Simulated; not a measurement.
**BSbC5: one candidate structure**

Where does BSbC5 go from the start given, ZnPd5Se type (P4/mmm, No. 123)?

Method: DFT PBE, scalar-relativistic, plane waves, PAW.

## 1. The starting structure

The structure is tetragonal, space group P4/mmm (No. 123). Conventional cell: a = 3.427 Å, b = 3.427 Å, c = 6.019 Å, α = 90.00°, β = 90.00°, γ = 90.00°. Around B (site symmetry 4/mmm) lie 12 C at 2.38 to 2.42 Å. Around Sb (site symmetry 4/mmm) lie 8 C at 2.19 Å. C (site symmetry 2mm) is surrounded by 2 Sb at 2.19 Å. C (site symmetry 4/mmm) has 8 C at 2.38 Å and 4 B at 2.42 Å as nearest neighbours.

As a file:

```xyz
7
Lattice="3.4269 0.0000 0.0000 0.0000 3.4269 0.0000 0.0000 0.0000 6.0189" Properties=species:S:1:pos:R:3 pbc="T T T"
B     1.7135    1.7135    0.0000
Sb    0.0000    0.0000    3.0095
C     1.7135    0.0000    4.3709
C     0.0000    1.7135    4.3709
C     1.7135    0.0000    1.6480
C     0.0000    1.7135    1.6480
C     0.0000    0.0000    0.0000
```

## 2. Quick check of gap, pressure and forces

Contents of input.yaml:

```yaml
crystal:
  lattice:
    - [3.4269456419, 0.0, 0.0]
    - [0.0, 3.4269456419, 0.0]
    - [0.0, 0.0, 6.0189215504]
  atoms:
    - { symbol: B, position: [0.5, 0.5, 0.0] }
    - { symbol: Sb, position: [0.0, 0.0, 0.5] }
    - { symbol: C, position: [0.5, 0.0, 0.7262] }
    - { symbol: C, position: [0.0, 0.5, 0.7262] }
    - { symbol: C, position: [0.5, 0.0, 0.2738] }
    - { symbol: C, position: [0.0, 0.5, 0.2738] }
    - { symbol: C, position: [0.0, 0.0, 0.0] }
basis:
  ecutwfc: 420
kpoints:
  mp_grid: { grid: [6, 6, 4] }
hamiltonian:
  xc: pbe
scf:
  occupations: { method: gaussian, width: 0.1 }
  lower_state_search: "off"
output:
  forces: true
  stress: true
  eigenvalues: true
```

The run is started by

```
dft run input.yaml --threads 1 --pin off --max-ram 2560MiB --backend cpu --events-out ev --progress --plain --runs-dir out
```

The log of the run (excerpt; [...] marks lines left out):

```text
Warning: RAYON_NUM_THREADS=1 ignored (pool sized by the plan → 1); use --threads N
[...]
Pseudopotentials: kind: paw
Pseudopotential: B, paw, valence charge 3, recommended cutoff 420 eV (normal), B.paw
Pseudopotential: Sb, paw, valence charge 15, recommended cutoff 420 eV (normal), Sb.paw
Pseudopotential: C, paw, valence charge 4, recommended cutoff 420 eV (normal), C.paw
Functional definition: PBE
[...]
Crystal: 7 atoms, lattice volume = 70.686 Å³
Basis set: ecut = 420 eV, 1361 PW (Γ), exchange–correlation on 48×48×90 points (8 copies of the dense FFT grid, shifted against one another)
Bands: 26, of which v1, the nominal top of the filled ones, is band 19 counted from 1 (18 counted from 0)
Symmetry: 16 space group operations
[...]
E sigma→0 (E₀):  -7869.373688 eV
Entropy (-TS):   -0.018737 eV (-2.677 meV/atom)
Fermi energy:    10.481878 eV
[...]
--- Forces (eV/Å), atoms counted from 1 ---
  atom   1  B      0.00000000    -0.00000000     0.00000000
  atom   2  Sb    -0.00000000     0.00000000     0.00000000
  atom   3  C      0.00000000     0.00000000     2.82210709
  atom   4  C      0.00000000     0.00000000     2.82210709
  atom   5  C      0.00000000     0.00000000    -2.82210709
  atom   6  C      0.00000000     0.00000000    -2.82210709
  atom   7  C      0.00000000     0.00000000     0.00000000
[...]
--- Stress (GPa, compression-positive) ---
        5.740799       0.000000       0.000000
        0.000000       5.740799       0.000000
        0.000000       0.000000       2.363538
  P = ⅓ Tr σ = 4.6150 GPa (46.150 kbar)
--- Band table (eV; the first three rows and the last of 30) ---
[... band rows left out ...]
[...]
```

It took 3.8 s on 1 thread of AMD EPYC 7R43 (Zen 3), shared host; peak memory 0.39 GiB.

From the probe: pressure 4.6 GPa, largest force 2.82 eV/Å, gap on this mesh none (metal). Stress or forces are large, so a loose relaxation on a coarse mesh comes first.

## 3. Rough relaxation on the coarse mesh

input.yaml: that of step 2 with these lines changed.

```diff
@@ -26 +26,6 @@
   eigenvalues: true
+relax:
+  adjacent_minimum: "off"
+  f_tol: 0.04
+  max_steps: 70
+  cell: { stress_tol: 0.4 }
```

The run is started by

```
dft run input.yaml --threads 1 --pin off --max-ram 2560MiB --backend cpu --events-out ev --progress --plain --runs-dir out
```

The log of the run:

```text
Warning: RAYON_NUM_THREADS=1 ignored (pool sized by the plan → 1); use --threads N
Engine: dft, x86_64-unknown-linux-gnu
Pseudopotentials: kind: paw
Pseudopotential: B, paw, valence charge 3, recommended cutoff 420 eV (normal), B.paw
Pseudopotential: Sb, paw, valence charge 15, recommended cutoff 420 eV (normal), Sb.paw
Pseudopotential: C, paw, valence charge 4, recommended cutoff 420 eV (normal), C.paw
Functional definition: PBE
  parameter kappa = 0.804
  parameter beta = 0.06672455060314922
  exchange = pbe_x(kappa = kappa, mu = beta*pi^2/3)
  correlation = pbe_c(beta = beta)
Crystal: 7 atoms, lattice volume = 70.686 Å³
Basis set: ecut = 420 eV, 1361 PW (Γ), exchange–correlation on 48×48×90 points (8 copies of the dense FFT grid, shifted against one another)
Bands: 26, of which v1, the nominal top of the filled ones, is band 19 counted from 1 (18 counted from 0)
Symmetry: 16 space group operations
Space group: P4/mmm (ITA 123), of the structure as read, at distance tolerance 4.1e-5 Å
k-points: 30 of 144
Non-local potential: B, projectors of the file, l = 0: 2, l = 1: 2, l = 2: 1
Non-local potential: Sb, projectors of the file, l = 0: 2, l = 1: 2, l = 2: 2, l = 3: 2
Non-local potential: C, projectors of the file, l = 0: 2, l = 1: 2, l = 2: 1
PAW form: soft (Blöchl's): semilocal exchange-correlation on the pseudo side does not see the compensation charge
PAW one-centre angular grid: B, 110 points (default); XC on 64 Gauss nodes
PAW one-centre angular grid: Sb, 590 points (default); XC on 64 Gauss nodes
PAW one-centre angular grid: C, 110 points (default); XC on 64 Gauss nodes
Initial density: superposition of atomic densities (neutral atoms: chi_scale 0, normalization atom), corrected by the library's trained network
Initial wavefunctions: pseudopotential atomic-orbital guess
Functional: x = pbe(κ = 0.804, μ = 0.2195149727645171), c = pbe(β = 0.06672455060314922)
SCF iter   1: F=—  HF=-7869.385481 eV  |F-HF|=—  |Δ(HF+E_count)|=         —  Δρ=7.23e-3  dr2=2.67e-2  ethr=1.77e-3  ⟨swp⟩=5.1  Hψ=3369  notcnv=0
preconditioner: auto → Kerker (q_TF=auto, 2.460 Å⁻¹)  [metal: Δε(μ)=0.034 eV  Ē_g=8.384 eV  σ=0.100 eV  W_gap=0.19  n_scr=16 (ndim 8)  ℏωp=23.4 eV  f_vac=0.000  D(μ)=3.54/eV (n_scr^D=36)]
SCF iter   2: F=—  HF=-7869.383194 eV  |F-HF|=—  |Δ(HF+E_count)|=   2.29e-3  Δρ=3.84e-3  dr2=7.05e-3  ethr=7.01e-5  ⟨swp⟩=1.0  Hψ=1020  notcnv=0
SCF iter   3: F=—  HF=-7869.383005 eV  |F-HF|=—  |Δ(HF+E_count)|=   1.90e-4  Δρ=5.73e-4  dr2=1.72e-4  ethr=1.86e-5  ⟨swp⟩=2.8  Hψ=1319  notcnv=0
SCF iter   4: F=—  HF=-7869.382970 eV  |F-HF|=—  |Δ(HF+E_count)|=   3.51e-5  Δρ=2.45e-4  dr2=2.99e-5  ethr=4.53e-7  ⟨swp⟩=2.1  Hψ=1187  notcnv=0
SCF iter   5: F=—  HF=-7869.383056 eV  |F-HF|=—  |Δ(HF+E_count)|=   8.65e-5  Δρ=4.55e-5  dr2=1.21e-6  ethr=7.88e-8  ⟨swp⟩=2.0  Hψ=1280  notcnv=0
SCF iter   6: F=—  HF=-7869.383056 eV  |F-HF|=—  |Δ(HF+E_count)|=   2.08e-7  Δρ=1.40e-5  dr2=1.21e-7  ethr=2.63e-10  ⟨swp⟩=7.7  Hψ=3317  notcnv=0
SCF iter   7: F=-7869.383056 eV  HF=-7869.383056 eV  |F-HF|=2.43e-9  |Δ(HF+E_count)|=   2.04e-8  Δρ=2.19e-6  dr2=3.55e-9  ethr=2.63e-10  ⟨swp⟩=4.4  Hψ=2648  notcnv=0
SCF 1 converged in 7 iterations: F = -7869.383056 eV  dr2 = 3.55e-9
relax step   1: F+E_penalty+E_count = -7869.38305646 eV  Δ(F+E_penalty+E_count) = +0.000e0 eV  max|allowed force component| = 2.822e0 eV/Å  Δτ_max = 0.0000 Å  P = +4.615 GPa  Ω = 70.686 Å³  (7 SCF iters, dr2 threshold 1.00e-7 eV, accepted)
Crystal: 7 atoms, lattice volume = 69.087 Å³
Basis set: ecut = 420 eV, 1359 PW (Γ), exchange–correlation on 48×48×90 points (8 copies of the dense FFT grid, shifted against one another)
Initial density: handed on by an earlier stage of this run
Initial wavefunctions: those handed on with the density
iter 1 solved again at ethr=4.10e-4 eV; its pass at ethr=3.10e-3 eV (dr2=1.56e-1 eV) is discarded
SCF iter   1: F=—  HF=-7871.451230 eV  |F-HF|=—  |Δ(HF+E_count)|=         —  Δρ=1.34e-2  dr2=1.58e-1  ethr=4.10e-4  ⟨swp⟩=1.0  Hψ=4794  notcnv=0
preconditioner: auto → Kerker (q_TF=auto, 2.470 Å⁻¹)  [metal: Δε(μ)=0.056 eV  Ē_g=8.716 eV  σ=0.100 eV  W_gap=0.31  n_scr=16 (ndim 8)  ℏωp=23.6 eV  f_vac=0.000  D(μ)=3.94/eV (n_scr^D=36)]
SCF iter   2: F=—  HF=-7871.442784 eV  |F-HF|=—  |Δ(HF+E_count)|=   8.45e-3  Δρ=7.97e-3  dr2=6.36e-2  ethr=4.10e-4  ⟨swp⟩=1.0  Hψ=780  notcnv=0
SCF iter   3: F=—  HF=-7871.435121 eV  |F-HF|=—  |Δ(HF+E_count)|=   7.66e-3  Δρ=9.22e-4  dr2=7.76e-4  ethr=1.67e-4  ⟨swp⟩=2.1  Hψ=1011  notcnv=0  defer=1
SCF iter   4: F=—  HF=-7871.435045 eV  |F-HF|=—  |Δ(HF+E_count)|=   7.53e-5  Δρ=2.09e-4  dr2=6.38e-5  ethr=2.04e-6  ⟨swp⟩=2.2  Hψ=1107  notcnv=0  defer=1
SCF iter   5: F=—  HF=-7871.435138 eV  |F-HF|=—  |Δ(HF+E_count)|=   9.22e-5  Δρ=8.46e-5  dr2=8.27e-6  ethr=1.68e-7  ⟨swp⟩=2.4  Hψ=1122  notcnv=0  defer=1
SCF iter   6: F=-7871.435143 eV  HF=-7871.435143 eV  |F-HF|=5.09e-7  |Δ(HF+E_count)|=   5.16e-6  Δρ=2.46e-5  dr2=5.15e-7  ethr=1.84e-9  ⟨swp⟩=4.2  Hψ=3656  notcnv=0
the search or the solves at the SCF's close seem to have found levels that the self-consistency loop had missed (the run counts 2). By its estimate they hold under 1e-12 electrons; where the run keeps them, the occupations were computed again with them
SCF 2 converged in 6 iterations: F = -7871.435143 eV  dr2 = 5.15e-7
relax step   2: F+E_penalty+E_count = -7871.43514333 eV  Δ(F+E_penalty+E_count) = -2.052e0 eV  max|allowed force component| = 2.107e0 eV/Å  Δτ_max = 0.1965 Å  P = -3.030 GPa  Ω = 69.087 Å³  energy of the carried Pulay correction = +3.569e-3 eV  (6 SCF iters, dr2 threshold 7.00e-7 eV, accepted)
Crystal: 7 atoms, lattice volume = 64.392 Å³
Basis set: ecut = 420 eV, 1263 PW (Γ), exchange–correlation on 48×48×90 points (8 copies of the dense FFT grid, shifted against one another)
iter 1 solved again at ethr=1.08e-3 eV; its pass at ethr=3.10e-3 eV (dr2=4.11e-1 eV) is discarded
SCF iter   1: F=—  HF=-7872.950385 eV  |F-HF|=—  |Δ(HF+E_count)|=         —  Δρ=2.02e-2  dr2=4.17e-1  ethr=1.08e-3  ⟨swp⟩=1.0  Hψ=4732  notcnv=0
preconditioner: auto → Kerker (q_TF=auto, 2.499 Å⁻¹)  [metal: Δε(μ)=0.060 eV  Ē_g=9.445 eV  σ=0.100 eV  W_gap=0.33  n_scr=16 (ndim 8)  ℏωp=24.5 eV  f_vac=0.000  D(μ)=3.02/eV (n_scr^D=36)]
SCF iter   2: F=—  HF=-7872.899370 eV  |F-HF|=—  |Δ(HF+E_count)|=   5.10e-2  Δρ=1.14e-2  dr2=1.46e-1  ethr=1.08e-3  ⟨swp⟩=1.9  Hψ=859  notcnv=0
SCF iter   3: F=—  HF=-7872.870758 eV  |F-HF|=—  |Δ(HF+E_count)|=   2.86e-2  Δρ=1.27e-3  dr2=3.50e-3  ethr=3.83e-4  ⟨swp⟩=2.0  Hψ=1164  notcnv=0
SCF iter   4: F=—  HF=-7872.870342 eV  |F-HF|=—  |Δ(HF+E_count)|=   4.16e-4  Δρ=5.61e-4  dr2=3.36e-4  ethr=9.22e-6  ⟨swp⟩=1.7  Hψ=1041  notcnv=0  defer=1
SCF iter   5: F=—  HF=-7872.870446 eV  |F-HF|=—  |Δ(HF+E_count)|=   1.04e-4  Δρ=1.68e-4  dr2=3.50e-5  ethr=8.84e-7  ⟨swp⟩=2.4  Hψ=1033  notcnv=0  defer=1
SCF iter   6: F=—  HF=-7872.870462 eV  |F-HF|=—  |Δ(HF+E_count)|=   1.60e-5  Δρ=4.44e-5  dr2=1.80e-6  ethr=9.21e-8  ⟨swp⟩=2.0  Hψ=1073  notcnv=0  defer=1
SCF iter   7: F=-7872.870464 eV  HF=-7872.870464 eV  |F-HF|=6.36e-8  |Δ(HF+E_count)|=   1.78e-6  Δρ=1.34e-5  dr2=1.15e-7  ethr=1.84e-9  ⟨swp⟩=7.3  Hψ=3379  notcnv=0
SCF 3 converged in 7 iterations: F = -7872.870464 eV  dr2 = 1.15e-7
relax step   3: F+E_penalty+E_count = -7872.87046404 eV  Δ(F+E_penalty+E_count) = -1.435e0 eV  max|allowed force component| = 1.617e0 eV/Å  Δτ_max = 0.1930 Å  P = +3.378 GPa  Ω = 64.392 Å³  energy of the carried Pulay correction = +1.454e-2 eV  (7 SCF iters, dr2 threshold 7.00e-7 eV, accepted)
[... from here on, the SCF cycles and remarks between the steps are left out ...]
relax step   4: F+E_penalty+E_count = -7874.78291311 eV  Δ(F+E_penalty+E_count) = -1.912e0 eV  max|allowed force component| = 3.164e0 eV/Å  Δτ_max = 0.1992 Å  P = +3.205 GPa  Ω = 64.557 Å³  energy of the carried Pulay correction = +1.414e-2 eV  (6 SCF iters, dr2 threshold 7.00e-7 eV, accepted)
relax step   5: F+E_penalty+E_count = -7877.75439260 eV  Δ(F+E_penalty+E_count) = -2.971e0 eV  max|allowed force component| = 1.994e0 eV/Å  Δτ_max = 0.1950 Å  P = +5.527 GPa  Ω = 64.699 Å³  energy of the carried Pulay correction = +1.380e-2 eV  (7 SCF iters, dr2 threshold 7.00e-7 eV, accepted)
relax step   6: F+E_penalty+E_count = -7875.52683662 eV  Δ(F+E_penalty+E_count) = +2.228e0 eV  max|allowed force component| = 1.389e1 eV/Å  Δτ_max = 0.1413 Å  P = +35.829 GPa  Ω = 66.228 Å³  energy of the carried Pulay correction = +1.016e-2 eV  (8 SCF iters, dr2 threshold 7.00e-7 eV, rejected (line search))
relax step   7: F+E_penalty+E_count = -7878.04393628 eV  Δ(F+E_penalty+E_count) = -2.895e-1 eV  max|allowed force component| = 9.299e-1 eV/Å  Δτ_max = 0.0130 Å  P = +0.634 GPa  Ω = 67.006 Å³  energy of the carried Pulay correction = +8.339e-3 eV  (8 SCF iters, accepted)
relax step   8: F+E_penalty+E_count = -7878.09508894 eV  Δ(F+E_penalty+E_count) = -5.115e-2 eV  max|allowed force component| = 2.051e-3 eV/Å  Δτ_max = 0.0103 Å  P = +0.337 GPa  Ω = 67.765 Å³  energy of the carried Pulay correction = +6.582e-3 eV  (5 SCF iters, dr2 threshold 7.00e-7 eV, accepted)
relax step   9: F+E_penalty+E_count = -7878.10062553 eV  Δ(F+E_penalty+E_count) = -5.537e-3 eV  max|allowed force component| = 1.120e-1 eV/Å  Δτ_max = 0.0066 Å  P = +0.980 GPa  Ω = 67.474 Å³  energy of the carried Pulay correction = +7.253e-3 eV  (5 SCF iters, dr2 threshold 7.00e-7 eV, accepted)
relax step  10: F+E_penalty+E_count = -7878.10091540 eV  Δ(F+E_penalty+E_count) = -2.899e-4 eV  max|allowed force component| = 3.965e-2 eV/Å  Δτ_max = 0.0005 Å  P = +0.071 GPa  Ω = 67.824 Å³  energy of the carried Pulay correction = +6.447e-3 eV  (4 SCF iters, dr2 threshold 7.00e-7 eV, accepted)
relax step  11: F+E_penalty+E_count = -7878.11747758 eV  Δ(F+E_penalty+E_count) = -1.656e-2 eV  max|allowed force component| = 3.756e-2 eV/Å  Δτ_max = 0.0000 Å  P = +0.256 GPa  Ω = 67.824 Å³  stress off target by 4.89e-1 GPa  SCF on the basis re-selected at this cell (its energy is not comparable with the rows above)  (5 SCF iters)
relax step  12: F+E_penalty+E_count = -7878.11780317 eV  Δ(F+E_penalty+E_count) = -3.256e-4 eV  max|allowed force component| = 1.934e-2 eV/Å  Δτ_max = 0.0039 Å  P = +0.053 GPa  Ω = 67.883 Å³  energy of the carried Pulay correction = -6.589e-5 eV  (4 SCF iters, dr2 threshold 5.97e-7 eV, accepted)
iter 1 solved again at ethr=8.17e-8 eV; its pass at ethr=3.10e-3 eV (dr2=3.10e-5 eV) is discarded
SCF iter   1: F=—  HF=-7878.117717 eV  |F-HF|=—  |Δ(HF+E_count)|=         —  Δρ=3.06e-5  dr2=2.41e-7  ethr=8.17e-8  ⟨swp⟩=3.1  Hψ=5534  notcnv=0
preconditioner: auto → LDOS  [metal: Δε(μ)=0.059 eV  Ē_g=10.629 eV  σ=0.100 eV  W_gap=0.32  n_scr=18 (ndim 8)  ℏωp=23.8 eV  f_vac=0.020  D(μ)=1.76/eV (n_scr^D=14)  β→1.0]
SCF iter   2: F=—  HF=-7878.117729 eV  |F-HF|=—  |Δ(HF+E_count)|=   1.23e-5  Δρ=8.24e-6  dr2=4.84e-8  ethr=6.35e-10  ⟨swp⟩=2.1  Hψ=1329  notcnv=0
SCF iter   3: F=-7878.117729 eV  HF=-7878.117729 eV  |F-HF|=1.71e-9  |Δ(HF+E_count)|=   9.04e-9  Δρ=2.66e-6  dr2=3.37e-9  ethr=1.18e-11  ⟨swp⟩=3.9  Hψ=3401  notcnv=0
SCF 13 converged in 3 iterations: F = -7878.117729 eV  dr2 = 3.37e-9
relax step  13: F+E_penalty+E_count = -7878.11772888 eV  Δ(F+E_penalty+E_count) = +7.429e-5 eV  max|allowed force component| = 1.927e-2 eV/Å  Δτ_max = 0.0000 Å  P = +0.054 GPa  Ω = 67.883 Å³  stress off target by 2.72e-1 GPa  SCF on the basis re-selected at this cell (its energy is not comparable with the rows above)  (3 SCF iters)
basis re-selected at this cell: Δ(F+E_penalty+E_count) = +7.429e-5 eV, ΔP = +0.001 GPa vs the last step (what re-selecting the basis moved, of the pressure what is left beyond the Pulay correction that the steps carried, after the strain that the cell walked since its last selection, with what the two solves' SCF thresholds leave and, on support functions, any second-order correction that the steps lacked; it is no measure of the basis error at this ecutwfc). This SCF's stress stands 2.72e-1 GPa from its target on what of the cell is left free (relax.cell.stress_tol is 4.00e-1 GPa) and its largest allowed force component is 1.93e-2 eV/Å (relax.f_tol is 4.00e-2 eV/Å): within both
SCF converged after 3 iterations
Free energy (F): -7878.117729 eV
Harris-Foulkes:  -7878.117729 eV  (|F-HF|=1.71e-9)
Internal energy: -7878.108946 eV  (E = F + TS)
E sigma→0 (E₀):  -7878.113337 eV
Entropy (-TS):   -0.008783 eV (-1.255 meV/atom)
Fermi energy:    11.914217 eV
--- Per-component energies (eV) ---
  E_band       = -79.771422
  E_kinetic    = 679.181322
  E_local      = -1907.493159  (includes V_loc(G=0)·N_el)
  E_nonlocal   = 509.193913
  E_hartree    = 793.230862
  E_xc         = -407.157077
  E_vxc        = -427.389868  (∫ρ·V_xc dr)
  E_paw        = -5142.670956  (= ΣΔE_a)
  E_vpaw       = -519.724840  (= ΣTr[D̂ρ^β])
  E_aug_tail   = 0.000022  (compensation charges beyond the density's cutoff)
  E_ewald      = -2402.393872
  E_smearing   = -0.008783  (= −TS)
  E_closure    = -0.000000  (closes the sum)
  Σ components = -7878.117729   (vs F -7878.117729, Δ=0.00e0)
--- Forces (eV/Å), atoms counted from 1 ---
  atom   1  B      0.00000000     0.00000000     0.00000000
  atom   2  Sb     0.00000000     0.00000000     0.00000000
  atom   3  C      0.00000000     0.00000000     0.01926626
  atom   4  C      0.00000000     0.00000000     0.01926626
  atom   5  C      0.00000000     0.00000000    -0.01926626
  atom   6  C      0.00000000     0.00000000    -0.01926626
  atom   7  C      0.00000000     0.00000000     0.00000000
  max |Σ_I F_I| component: 1.28e-30 eV/Å
--- Stress (GPa, compression-positive) ---
       -0.054894       0.000000       0.000000
        0.000000      -0.054894       0.000000
        0.000000       0.000000       0.272223
  P = ⅓ Tr σ = 0.0541 GPa (0.541 kbar)
--- Band table (eV; the first three rows and the last of 30) ---
  k-point 0: bands = ["-18.5881", "-18.5432", "-18.5432", "-18.5388", "-18.5183", "-8.4481", "-2.6424", "-0.0901", "0.1195", "1.4827", "1.4827", "4.0452", "6.6596", "7.2386", "7.2386", "8.6754", "9.8514", "10.0592", "10.4518", "10.4518", "12.5166", "12.5166", "13.2711", "14.4509", "15.3952", "15.3952"]
  k-point 1: bands = ["-18.5868", "-18.5435", "-18.5435", "-18.5388", "-18.5183", "-8.3999", "-2.6393", "-1.6698", "1.5449", "1.5449", "2.3521", "4.1638", "6.4154", "7.2596", "7.2596", "8.4969", "9.0874", "9.4346", "9.4346", "10.2553", "12.2953", "14.0206", "14.0206", "15.4523", "15.4523", "15.5189"]
  k-point 2: bands = ["-18.5855", "-18.5438", "-18.5438", "-18.5388", "-18.5183", "-8.3493", "-2.6363", "-2.2872", "1.6100", "1.6100", "3.5469", "5.4879", "6.1800", "6.2258", "7.2843", "7.2843", "8.8199", "8.8199", "9.4599", "10.1334", "11.9531", "14.7597", "14.7597", "16.2349", "16.3492", "16.3492"]
  k-point 29: bands = ["-18.5718", "-18.5550", "-18.5550", "-18.5329", "-18.4933", "-5.3676", "-5.3676", "-3.2063", "0.0790", "0.9607", "2.8405", "2.8405", "6.6076", "7.9434", "7.9434", "8.9609", "10.3658", "10.5911", "12.1402", "12.6159", "12.6159", "12.8106", "12.8106", "15.4285", "16.0967", "16.3562"]
--- Relaxed structure (11 steps of the walk, 10 accepted, 2 SCFs on fresh bases) ---
  F+E_penalty+E_count = -7878.11772888 eV   max|allowed force component| = 1.927e-2 eV/Å   (the final SCF, on the basis selected at the relaxed cell)
  cell:  # Å, volume = 67.8830 Å³
    - [3.663608556672315, 1.9155106721661284e-33, 0.0]
    - [2.075136561513306e-33, 3.663608556672315, 0.0]
    - [0.0, 0.0, 5.057581389711311]
  atoms:
    - { symbol: B, position: [0.5, 0.5, 4.940771611993293e-19] }
    - { symbol: Sb, position: [-2.8908926728776533e-34, -5.428656125787826e-35, 0.49999999999999994] }
    - { symbol: C, position: [0.5, 2.70491964673137e-35, 0.8586172495159355] }
    - { symbol: C, position: [3.190080306846549e-34, 0.5, 0.8586172495159355] }
    - { symbol: C, position: [0.5, -4.4956548563355584e-35, 0.14138275048406435] }
    - { symbol: C, position: [3.198861495264923e-34, 0.5, 0.14138275048406432] }
    - { symbol: C, position: [-4.1240224179150723e-35, 3.68182685827551e-35, 4.940771611993293e-19] }
```

It took 50 s on 1 thread of AMD EPYC 7R43 (Zen 3), shared host; peak memory 0.39 GiB.

The steps of the relaxation:

```
step  E - E(step 1) (eV/cell)  largest force component (eV/Å)  pressure (GPa)  volume (Å³)
   1                   0.0000                          2.8221            4.62        70.69
   2                  -2.0521                          2.1069           -3.03        69.09
   3                  -3.4874                          1.6174            3.38        64.39
   4                  -5.3999                          3.1645            3.21        64.56
   5                  -8.3713                          1.9941            5.53        64.70
   6                  -6.1438                         13.8901           35.83        66.23
   7                  -8.6609                          0.9299            0.63        67.01
   8                  -8.7120                          0.0021            0.34        67.77
   9                  -8.7176                          0.1120            0.98        67.47
  10                  -8.7179                          0.0397            0.07        67.82
  11                  -8.7344                          0.0376            0.26        67.82
  12                  -8.7347                          0.0193            0.05        67.88
  13                  -8.7347                          0.0193            0.05        67.88
```

Step 1 is the start. Steps 11, 13 each repeat the geometry before them on a plane-wave basis chosen anew, so the energy can jump there without any move. Step 6 was tried and not accepted.

|  | before | after | change |
| --- | --- | --- | --- |
| a (Å) | 3.427 | 3.664 | +6.9 % |
| b (Å) | 3.427 | 3.664 | +6.9 % |
| c (Å) | 6.019 | 5.058 | -16.0 % |
| volume (Å³/atom) | 10.10 | 9.70 | -4.0 % |
| shortest distance (Å) | 2.189 | 1.430 | -34.7 % |
| space group (0.01 Å) | P4/mmm | P4/mmm | same |

The run keeps the 16 symmetry operations of the start, so it could not have lowered the symmetry.

[end of part 1 of 3]
